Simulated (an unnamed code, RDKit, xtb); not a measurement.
# C6H11N: which of the isomers drawn lies lowest?

A sample of isomers of C6H11N is drawn. Aim: find which of them has the lowest free energy at 298.15 K, then its properties. The sample is small against all isomers, and the most stable one of this formula need not be in it.

The funnel: GFN2-xTB relaxations, single points with a density functional, relaxations at PBE0-D3(BJ)/def2-SVP, harmonic vibrations (at GFN2-xTB), and a last energy at a higher level. All values are calculated.

## (1) Candidates

Isomers were taken from a list of plausible structures; this is a sample, not all of them. That gives 14 candidates.

| label | SMILES | spin |
| --- | --- | --- |
| c092 | C/N=C\C1CCC1 | singlet |
| c162 | C=CC/C=C\CN | singlet |
| c235 | CC#CCN(C)C | singlet |
| c275 | C=C[C@@H]1NC[C@@H]1C | singlet |
| c276 | C=C(C)[C@@H]1N[C@H]1C | singlet |
| c349 | C=C[C@@H]1CC[C@H]1N | singlet |
| c390 | C=C[C@@H]1CCN1C | singlet |
| c475 | C=NCCC1CC1 | singlet |
| c491 | C=C=C(C)CCN | singlet |
| c560 | N[C@@H]1[C@H]2CCC[C@@H]12 | singlet |
| c620 | C#C[C@H](CC)NC | singlet |
| c815 | N[C@@H]1CC=CCC1 | singlet |
| c843 | C=C[C@@H]1C[C@H]1NC | singlet |
| c987 | C/N=C\CC1CC1 | singlet |

Candidates are built by distance geometry, with a force field where one applies, in up to four conformers (letters a to d).

## (2) Cheap relaxation of all starts

All 44 starts are relaxed the same way. One of them, c987b (taken from a list of plausible isomers, embedded by distance geometry and MMFF94), in full:

The input, start.xyz:

```xyz
18
c987b
C     -1.111383     0.850813     1.512581
C      1.162074     1.087825     0.912619
C      0.924010     2.124952    -0.230588
C      1.307283     1.477548    -1.536559
C      0.364880     0.649331    -2.338739
C      0.741030     2.026862    -2.803088
N      0.292976     0.538751     1.685483
H     -1.333206     1.894760     1.646486
H     -1.396190     0.614724     0.494028
H     -1.672426     0.238921     2.180513
H      2.239245     0.897954     1.047016
H     -0.136751     2.413691    -0.254075
H      1.524294     2.936432    -0.049500
H      2.406387     1.191706    -1.582832
H     -0.646258     0.554016    -1.942656
H      0.773582    -0.182524    -2.873873
H      0.000101     2.782679    -2.740834
H      1.368825     2.128839    -3.660279
```

On the command line:

```sh
$ xtb start.xyz --gfn 2 --opt
```

Output, cut to the lines that bear on the results:

```text
* xtb version 6.7.1
[...]
          :  # basis functions                  39          :
[...]
          :  # electrons                        40          :
[...]
          :  Hamiltonian                  GFN2-xTB          :
[...]
          :  net charge                          0          :
          :  unpaired electrons                  0          :
[...]
   *** convergence criteria satisfied after 10 iterations ***
[...]
   *** GEOMETRY OPTIMIZATION CONVERGED AFTER 61 ITERATIONS ***
[...]
   *** convergence criteria satisfied after 3 iterations ***
[...]
         ::                     SUMMARY                     ::
         :::::::::::::::::::::::::::::::::::::::::::::::::::::
         :: total energy             -21.326496632386 Eh    ::
         :: gradient norm              0.000777088580 Eh/a0 ::
         :: HOMO-LUMO gap              3.681415953962 eV    ::
         ::.................................................::
         :: SCC energy               -21.656131739070 Eh    ::
         :: -> isotropic ES            0.009555218063 Eh    ::
         :: -> anisotropic ES          0.005086504533 Eh    ::
         :: -> anisotropic XC          0.019764485966 Eh    ::
         :: -> dispersion             -0.010448979978 Eh    ::
         :: repulsion energy           0.329635106684 Eh    ::
         :: add. restraining           0.000000000000 Eh    ::
         :: total charge              -0.000000000000 e     ::
         :::::::::::::::::::::::::::::::::::::::::::::::::::::
[...]
        20        2.0000           -0.3605767              -9.8118 (HOMO)
        21                         -0.2252872              -6.1304 (LUMO)
[...]
     #   Z          covCN         q      C6AA      α(0)
     1   6          3.709    -0.024    21.135     6.571
     2   6          2.844     0.068    26.462     8.431
     3   6          3.803    -0.069    21.811     6.649
     4   6          3.859    -0.020    20.896     6.501
     5   6          3.806    -0.067    21.771     6.642
     6   6          3.806    -0.067    21.783     6.644
     7   7          1.820    -0.230    26.881     7.682
     8   1          0.924     0.047     2.359     2.402
     9   1          0.924     0.021     2.722     2.580
    10   1          0.924     0.049     2.335     2.390
    11   1          0.925     0.042     2.426     2.436
    12   1          0.924     0.050     2.324     2.384
    13   1          0.924     0.046     2.373     2.409
    14   1          0.925     0.028     2.618     2.530
[...]
     #   Z sym  total        # sym  WBO       # sym  WBO       # sym  WBO
 ---------------------------------------------------------------------------
     1   6      3.989 --     7      1.038    10      0.977     9      0.972
                             8      0.961
     2   6      3.972 --     7      1.922     3      0.999    11      0.955
     3   6      3.998 --     4      1.010     2      0.999    13      0.953
                            12      0.951
     4   6      3.948 --     3      1.010     5      0.975     6      0.974
                            14      0.972
     5   6      3.944 --     6      0.983    16      0.982    15      0.981
                             4      0.975
     6   6      3.944 --     5      0.983    18      0.982    17      0.981
                             4      0.974
     7   7      3.084 --     2      1.922     1      1.038
     8   1      0.998 --     1      0.961
[...]
molecular dipole:
                 x           y           z       tot (Debye)
 q only:       -0.089       0.298      -0.221
   full:       -0.155       0.591      -0.494       1.996
molecular quadrupole (traceless):
[...]
          | TOTAL ENERGY              -21.326496632386 Eh   |
          | GRADIENT NORM               0.000777088580 Eh/α |
          | HOMO-LUMO GAP               3.681415953962 eV   |
           -------------------------------------------------
[...]
```

## (3) Distinct minima at GFN2-xTB

44 of the 44 relaxations converged; 2 ended on a minimum already found. 42 distinct structures remain, the lowest 22 here:

| label | start | SMILES after | spin | energy (kcal/mol) |
| --- | --- | --- | --- | --- |
| c815a | drawn | N[C@@H]1CC=CCC1 | singlet | 0.0 |
| c560a | drawn | N[C@@H]1[C@H]2CCC[C@@H]12 | singlet | 0.3 |
| c815b | drawn | N[C@@H]1CC=CCC1 | singlet | 2.1 |
| c092a | drawn | C/N=C\C1CCC1 | singlet | 10.0 |
| c092b | drawn | C/N=C\C1CCC1 | singlet | 10.1 |
| c092c | drawn | C/N=C\C1CCC1 | singlet | 12.7 |
| c987b | drawn | C/N=C\CC1CC1 | singlet | 17.0 |
| c390b | drawn | C=C[C@@H]1CCN1C | singlet | 17.4 |
| c390c | drawn | C=C[C@@H]1CCN1C | singlet | 18.4 |
| c987c | drawn | C/N=C\CC1CC1 | singlet | 18.5 |
| c276a | drawn | C=C(C)[C@@H]1N[C@H]1C | singlet | 18.5 |
| c276c | drawn | C=C(C)[C@@H]1N[C@H]1C | singlet | 19.1 |
| c349a | drawn | C=C[C@@H]1CC[C@H]1N | singlet | 19.4 |
| c390d | drawn | C=C[C@@H]1CCN1C | singlet | 19.9 |
| c276b | drawn | C=C(C)[C@@H]1N[C@H]1C | singlet | 20.0 |
| c349b | drawn | C=C[C@@H]1CC[C@H]1N | singlet | 20.1 |
| c276d | drawn | C=C(C)[C@@H]1N[C@H]1C | singlet | 20.4 |
| c475a | drawn | C=NCCC1CC1 | singlet | 20.7 |
| c475c | drawn | C=NCCC1CC1 | singlet | 20.7 |
| c275b | drawn | C=C[C@@H]1NC[C@@H]1C | singlet | 20.9 |
| c349c | drawn | C=C[C@@H]1CC[C@H]1N | singlet | 21.0 |
| c275c | drawn | C=C[C@@H]1NC[C@@H]1C | singlet | 21.2 |

## (4) Screening with a density functional

A choice of the minima (the low ones first, few conformers of a pattern, up to a cap) and the lowest that fell apart get a single point at r2SCAN-D4/def2-SVP on the tight-binding geometry, and one at HF/STO-3G for comparison. The lowest singlets are also tried as triplets at the same geometry (label ending in t). Within 30 kcal/mol but not screened, among others: c092c, c390d, c276b, c276d, c349c, c275c, c275a, c475b, c475d, c843c and 4 more. The first, c815a:

The input, input.yaml:

```yaml
crystal:
  periodic: [false, false, false]
  atoms:
    - {symbol: C, position_ang: [-1.535438, -0.462584, 1.447354]}
    - {symbol: C, position_ang: [-0.368033, 0.525076, 1.438795]}
    - {symbol: C, position_ang: [0.488029, 0.367888, 0.221115]}
    - {symbol: C, position_ang: [0.114912, -0.298933, -0.858013]}
    - {symbol: C, position_ang: [-1.214570, -0.976229, -0.987602]}
    - {symbol: C, position_ang: [-2.197652, -0.465681, 0.061886]}
    - {symbol: N, position_ang: [-2.434462, -0.130192, 2.541482]}
    - {symbol: H, position_ang: [-2.841120, 0.788170, 2.390367]}
    - {symbol: H, position_ang: [-3.196298, -0.798646, 2.588490]}
    - {symbol: H, position_ang: [-1.147360, -1.468014, 1.651190]}
    - {symbol: H, position_ang: [0.232399, 0.387593, 2.340029]}
    - {symbol: H, position_ang: [-0.761370, 1.547384, 1.472701]}
    - {symbol: H, position_ang: [1.455522, 0.849704, 0.260583]}
    - {symbol: H, position_ang: [0.779717, -0.389868, -1.706012]}
    - {symbol: H, position_ang: [-1.615542, -0.811588, -1.991203]}
    - {symbol: H, position_ang: [-1.075601, -2.056621, -0.871497]}
    - {symbol: H, position_ang: [-2.502491, 0.554306, -0.187794]}
    - {symbol: H, position_ang: [-3.093069, -1.093490, 0.074792]}
basis:
  gaussian: {orbitals: def2-SVP}
hamiltonian: {xc: r2scan, dispersion: d4}
scf: {lower_state_search: off}
```

On the command line:

```sh
$ dft run input.yaml --threads 4 --pin off --max-ram 7830MiB --events-out events.jsonl --progress --plain --runs-dir runs
```

Output, cut to the lines that bear on the results:

```text
Warning: RAYON_NUM_THREADS=4 ignored (pool sized by the plan → 4); use --threads N
Functional definition: r2SCAN
  name "r2SCAN"
[...]
1758 factors; their error is unknown
[...]
mean field -7880.49852148 eV, -289.6029790707 hartree, gradient 7.0e-6 eV, S^2 0.000000; 0 other end points of the search recorded, 0 dependent functions left out
reference -7880.49853302 eV, -289.6029794948 hartree; 27, 27 occupied and 126, 126 virtual orbitals, 1758 factors
Total energy: -7880.61328410 eV, -289.6071965192 hartree
Checks for a lower state left out: stability, starts, cluster_reference, orbital_swaps, neighbouring_geometries, increment
```

It took 2.2 s on 4 threads of Arm Neoverse V1, shared host; peak memory 0.21 GiB.

Relative energies in kcal/mol, each column from its lowest structure that stays in one piece:

| label | SMILES | spin | GFN2-xTB | HF/STO-3G | r2SCAN-D4/def2-SVP |
| --- | --- | --- | --- | --- | --- |
| c815a | N[C@@H]1CC=CCC1 | singlet | 0.0 | 0.0 | 0.0 |
| c815b | N[C@@H]1CC=CCC1 | singlet | 2.1 | 1.4 | 0.8 |
| c560a | N[C@@H]1[C@H]2CCC[C@@H]12 | singlet | 0.3 | 2.6 | 12.4 |
| c349a | C=C[C@@H]1CC[C@H]1N | singlet | 19.4 | 29.3 | 26.4 |
| c276c | C=C(C)[C@@H]1N[C@H]1C | singlet | 19.1 | 40.5 | 26.9 |
| c276a | C=C(C)[C@@H]1N[C@H]1C | singlet | 18.5 | 41.1 | 27.4 |
| c349b | C=C[C@@H]1CC[C@H]1N | singlet | 20.1 | 29.4 | 27.5 |
| c092a | C/N=C\C1CCC1 | singlet | 10.0 | 20.5 | 29.4 |
| c987b | C/N=C\CC1CC1 | singlet | 17.0 | 37.2 | 29.5 |
| c475a | C=NCCC1CC1 | singlet | 20.7 | 38.4 | 29.7 |
| c475c | C=NCCC1CC1 | singlet | 20.7 | 38.7 | 29.7 |
| c092b | C/N=C\C1CCC1 | singlet | 10.1 | 20.6 | 29.9 |
| c987c | C/N=C\CC1CC1 | singlet | 18.5 | 38.5 | 30.8 |
| c275b | C=C[C@@H]1NC[C@@H]1C | singlet | 20.9 | 29.8 | 31.9 |
| c390b | C=C[C@@H]1CCN1C | singlet | 17.4 | 29.0 | 34.1 |
| c390c | C=C[C@@H]1CCN1C | singlet | 18.4 | 30.6 | 36.1 |
| c815at | N[C@@H]1CC=CCC1 | triplet | – | – | 97.5 |
| c560at | N[C@@H]1[C@H]2CCC[C@@H]12 | triplet | – | – | 153.9 |

Measured from c815a, GFN2-xTB misplaces c092b by 20 kcal/mol against r2SCAN-D4/def2-SVP, so minima dropped on its energies alone could hide the lowest isomer.

## (5) Refinement at PBE0-D3(BJ)/def2-SVP

3 candidates are relaxed at PBE0-D3(BJ)/def2-SVP (chosen among the lowest in one piece, one conformer a pattern). The first, c815a:

Changes to input.yaml since step 4:

```diff
@@ -1 +1,4 @@
+basis:
+  gaussian:
+    orbitals: def2-SVP
 crystal:
@@ -9,3 +12,3 @@
     - {symbol: C, position_ang: [-2.197652, -0.465681, 0.061886]}
-    - {symbol: N, position_ang: [-2.434462, -0.130192, 2.541482]}
+    - {symbol: "N", position_ang: [-2.434462, -0.130192, 2.541482]}
     - {symbol: H, position_ang: [-2.841120, 0.788170, 2.390367]}
@@ -21,5 +24,8 @@
     - {symbol: H, position_ang: [-3.093069, -1.093490, 0.074792]}
-basis:
-  gaussian: {orbitals: def2-SVP}
-hamiltonian: {xc: r2scan, dispersion: d4}
-scf: {lower_state_search: off}
+relax:
+  f_tol: 0.006
+hamiltonian:
+  xc: pbe0
+  dispersion: d3bj
+scf:
+  lower_state_search: off
```

On the command line:

```sh
$ dft run input.yaml --threads 4 --pin off --max-ram 7830MiB --events-out events.jsonl --progress --plain --runs-dir runs
```

Output, cut to the lines that bear on the results:

```text
Warning: RAYON_NUM_THREADS=4 ignored (pool sized by the plan → 4); use --threads N
[...]
Functional definition: PBE0
  name "PBE0"
[...]
1775 factors; integrals over basis functions are off by at most 3.5e-4 eV
[...]
mean field -7876.09149226 eV, -289.4410237341 hartree, gradient 3.5e-6 eV, S^2 0.000000; 0 other end points of the search recorded, 0 dependent functions left out
[...]
reference -7876.09152154 eV, -289.4410248100 hartree; 27, 27 occupied and 126, 126 virtual orbitals, 1775 factors
relax step   1: F+E_penalty+E_count = -7876.48210112 eV  Δ(F+E_penalty+E_count) = +0.000e0 eV  max|allowed force component| = 7.084e-1 eV/Å  Δτ_max = 0.0000 Å  (16 SCF iters, accepted)
[...]
relax step   6: F+E_penalty+E_count = -7876.53154910 eV  Δ(F+E_penalty+E_count) = -1.487e-4 eV  max|allowed force component| = 8.607e-3 eV/Å  Δτ_max = 0.0065 Å  (13 SCF iters, accepted)
[...]
Atom 9 at    -1.139087    -1.455233     1.664569 Å, force     0.000271    -0.001445    -0.000139 eV/Å
Atom 10 at     0.229986     0.384637     2.360815 Å, force    -0.000425     0.000551    -0.000884 eV/Å
Atom 11 at    -0.747001     1.559404     1.498886 Å, force    -0.000304    -0.000810     0.000447 eV/Å
Atom 12 at     1.484810     0.845062     0.247084 Å, force    -0.000458    -0.002030     0.000800 eV/Å
Atom 13 at     0.816021    -0.394195    -1.708174 Å, force    -0.000769    -0.000382    -0.000128 eV/Å
Atom 14 at    -1.627216    -0.781954    -2.006426 Å, force     0.000431     0.000627    -0.000205 eV/Å
Atom 15 at    -1.091355    -2.065391    -0.937745 Å, force    -0.000336    -0.000210    -0.000050 eV/Å
Atom 16 at    -2.549532     0.526546    -0.177261 Å, force     0.000016    -0.000169     0.000017 eV/Å
Atom 17 at    -3.086185    -1.139145     0.097703 Å, force     0.000272     0.000094     0.000365 eV/Å
Dipole moment:    -0.202198    -0.017095    -0.176278 e Å
Checks for a lower state left out: stability, starts, cluster_reference, orbital_swaps, neighbouring_geometries, increment
```

Run time: 18 s. Hardware: 4 threads of Arm Neoverse V1, shared host; peak memory 0.42 GiB.

Energy change by step (eV): 0.0000, -0.0434, -0.0488, -0.0493, -0.0493, -0.0494, -0.0495.

After the run. Some bond lengths: C1–C2 1.526 Å, C2–C3 1.499 Å, C3–C4 1.338 Å, C4–C5 1.500 Å, C1–C6 1.531 Å, C5–C6 1.525 Å, C1–N7 1.450 Å, N7–H8 1.020 Å, N7–H9 1.018 Å, C1–H10 1.106 Å, C2–H11 1.102 Å, C2–H12 1.108 Å, C3–H13 1.095 Å, C4–H14 1.095 Å, C5–H15 1.103 Å, C5–H16 1.107 Å. Some angles: C1–C2–C3 112.9°, C2–C1–C6 109.8°, C2–C1–N7 109.5°, C6–C1–N7 115.3°, C2–C3–C4 123.4°, C3–C4–C5 123.1°, C4–C5–C6 111.8°, C1–C6–C5 111.8°, C1–C2–H11 109.3°, C1–C2–H12 109.1°.

## (6) The relaxed candidates

| label | spin | r2SCAN-D4/def2-SVP (kcal/mol) | PBE0-D3(BJ)/def2-SVP, relaxed (kcal/mol) | time |
| --- | --- | --- | --- | --- |
| c815a | singlet | 0.0 | 0.0 | 18 s |
| c560a | singlet | 12.4 | 10.5 | 26 s |
| c349a | singlet | 26.4 | 24.8 | 32 s |

c815a: Some bond lengths: C1–C2 1.526 Å, C2–C3 1.499 Å, C3–C4 1.338 Å, C4–C5 1.500 Å, C1–C6 1.531 Å, C5–C6 1.525 Å, C1–N7 1.450 Å, N7–H8 1.020 Å, N7–H9 1.018 Å, C1–H10 1.106 Å, C2–H11 1.102 Å, C2–H12 1.108 Å, C3–H13 1.095 Å, C4–H14 1.095 Å, C5–H15 1.103 Å, C5–H16 1.107 Å. Some angles: C1–C2–C3 112.9°, C2–C1–C6 109.8°, C2–C1–N7 109.5°, C6–C1–N7 115.3°, C2–C3–C4 123.4°, C3–C4–C5 123.1°, C4–C5–C6 111.8°, C1–C6–C5 111.8°, C1–C2–H11 109.3°, C1–C2–H12 109.1°.

c560a: Some bond lengths: C1–C2 1.510 Å, C2–C3 1.523 Å, C3–C4 1.536 Å, C4–C5 1.537 Å, C1–C6 1.493 Å, C2–C6 1.517 Å, C5–C6 1.524 Å, C1–N7 1.430 Å, N7–H8 1.017 Å, N7–H9 1.019 Å, C1–H10 1.100 Å, C2–H11 1.095 Å, C3–H12 1.104 Å, C3–H13 1.100 Å, C4–H14 1.103 Å, C4–H15 1.101 Å. Some angles: C1–C2–C3 117.9°, C1–C2–C6 59.1°, C3–C2–C6 107.6°, C2–C1–C6 60.7°, C2–C1–N7 123.0°, C6–C1–N7 119.3°, C2–C3–C4 104.9°, C3–C4–C5 105.4°, C4–C5–C6 104.8°, C1–C6–C2 60.2°.

c349a: Some bond lengths: C1–C2 1.335 Å, C2–C3 1.484 Å, C3–C4 1.544 Å, C4–C5 1.539 Å, C3–C6 1.566 Å, C5–C6 1.535 Å, C6–N7 1.430 Å, C1–H8 1.093 Å, C1–H9 1.095 Å, C2–H10 1.099 Å, C3–H11 1.105 Å, C4–H12 1.099 Å, C4–H13 1.102 Å, C5–H14 1.100 Å, C5–H15 1.103 Å, C6–H16 1.105 Å. Some angles: C1–C2–C3 125.6°, C2–C3–C4 120.7°, C2–C3–C6 119.0°, C4–C3–C6 86.9°, C3–C4–C5 88.9°, C4–C5–C6 88.2°, C3–C6–C5 88.2°, C3–C6–N7 122.8°, C5–C6–N7 118.5°, C1–C2–H10 118.8°.

## (7) Are they minima? Harmonic frequencies

The lowest few in one piece go on as finalists. In this search the thermal terms come from GFN2-xTB at its own nearest minimum. The first, c815a:

The input, start.xyz:

```xyz
18
c815a
C     -1.543566    -0.446763     1.455870
C     -0.363940     0.520811     1.442276
C      0.497670     0.371199     0.224997
C      0.122541    -0.307721    -0.864747
C     -1.217482    -0.967469    -0.998901
C     -2.194328    -0.490831     0.070986
N     -2.435471    -0.109027     2.548534
H     -2.867674     0.797667     2.369779
H     -3.200619    -0.779321     2.598420
H     -1.139087    -1.455233     1.664569
H      0.229986     0.384637     2.360815
H     -0.747001     1.559404     1.498886
H      1.484810     0.845062     0.247084
H      0.816021    -0.394195    -1.708174
H     -1.627216    -0.781954    -2.006426
H     -1.091355    -2.065391    -0.937745
H     -2.549532     0.526546    -0.177261
H     -3.086185    -1.139145     0.097703
```

On the command line:

```sh
$ xtb start.xyz --gfn 2 --ohess tight
```

Output, cut to the lines that bear on the results:

```text
* xtb version 6.7.1
[...]
          :  # basis functions                  39          :
[...]
          :  # electrons                        40          :
[...]
          :  Hamiltonian                  GFN2-xTB          :
[...]
          :  net charge                          0          :
          :  unpaired electrons                  0          :
[...]
   *** convergence criteria satisfied after 10 iterations ***
[...]
   *** GEOMETRY OPTIMIZATION CONVERGED AFTER 7 ITERATIONS ***
[...]
   *** convergence criteria satisfied after 3 iterations ***
[...]
         ::                     SUMMARY                     ::
         :::::::::::::::::::::::::::::::::::::::::::::::::::::
         :: total energy             -21.353520218153 Eh    ::
         :: gradient norm              0.000303993635 Eh/a0 ::
         :: HOMO-LUMO gap              4.674538438050 eV    ::
         ::.................................................::
         :: SCC energy               -21.675856467543 Eh    ::
         :: -> isotropic ES            0.013124612896 Eh    ::
         :: -> anisotropic ES          0.005522059284 Eh    ::
         :: -> anisotropic XC          0.015670100088 Eh    ::
         :: -> dispersion             -0.012254360214 Eh    ::
         :: repulsion energy           0.322336249390 Eh    ::
         :: add. restraining           0.000000000000 Eh    ::
         :: total charge              -0.000000000000 e     ::
         :::::::::::::::::::::::::::::::::::::::::::::::::::::
[...]
        20        2.0000           -0.3631533              -9.8819 (HOMO)
        21                         -0.1913672              -5.2074 (LUMO)
[...]
molecular dipole:
                 x           y           z       tot (Debye)
 q only:       -0.147       0.012      -0.117
   full:       -0.406       0.016      -0.402       1.453
molecular quadrupole (traceless):
[...]
          | TOTAL ENERGY              -21.353520218159 Eh   |
          | TOTAL ENTHALPY            -21.185851228662 Eh   |
          | TOTAL FREE ENERGY         -21.224127683317 Eh   |
          | GRADIENT NORM               0.000304001550 Eh/α |
[...]
```

Hardware: 4 threads of Arm Neoverse V1, shared host.

## (8) Thermal terms of the finalists

As xtb prints them, at 298.15 K, with its own treatment of low modes:

| label | SMILES | spin | lowest mode (cm⁻¹) | zero-point (kcal/mol) | G − E (kcal/mol) |
| --- | --- | --- | --- | --- | --- |
| c815a | N[C@@H]1CC=CCC1 | singlet | 123 | 100.3 | 81.2 |
| c560a | N[C@@H]1[C@H]2CCC[C@@H]12 | singlet | 122 | 100.8 | 81.7 |
| c349a | C=C[C@@H]1CC[C@H]1N | singlet | 64 | 99.1 | 79.1 |

(Part 1 of 2 ends here.)
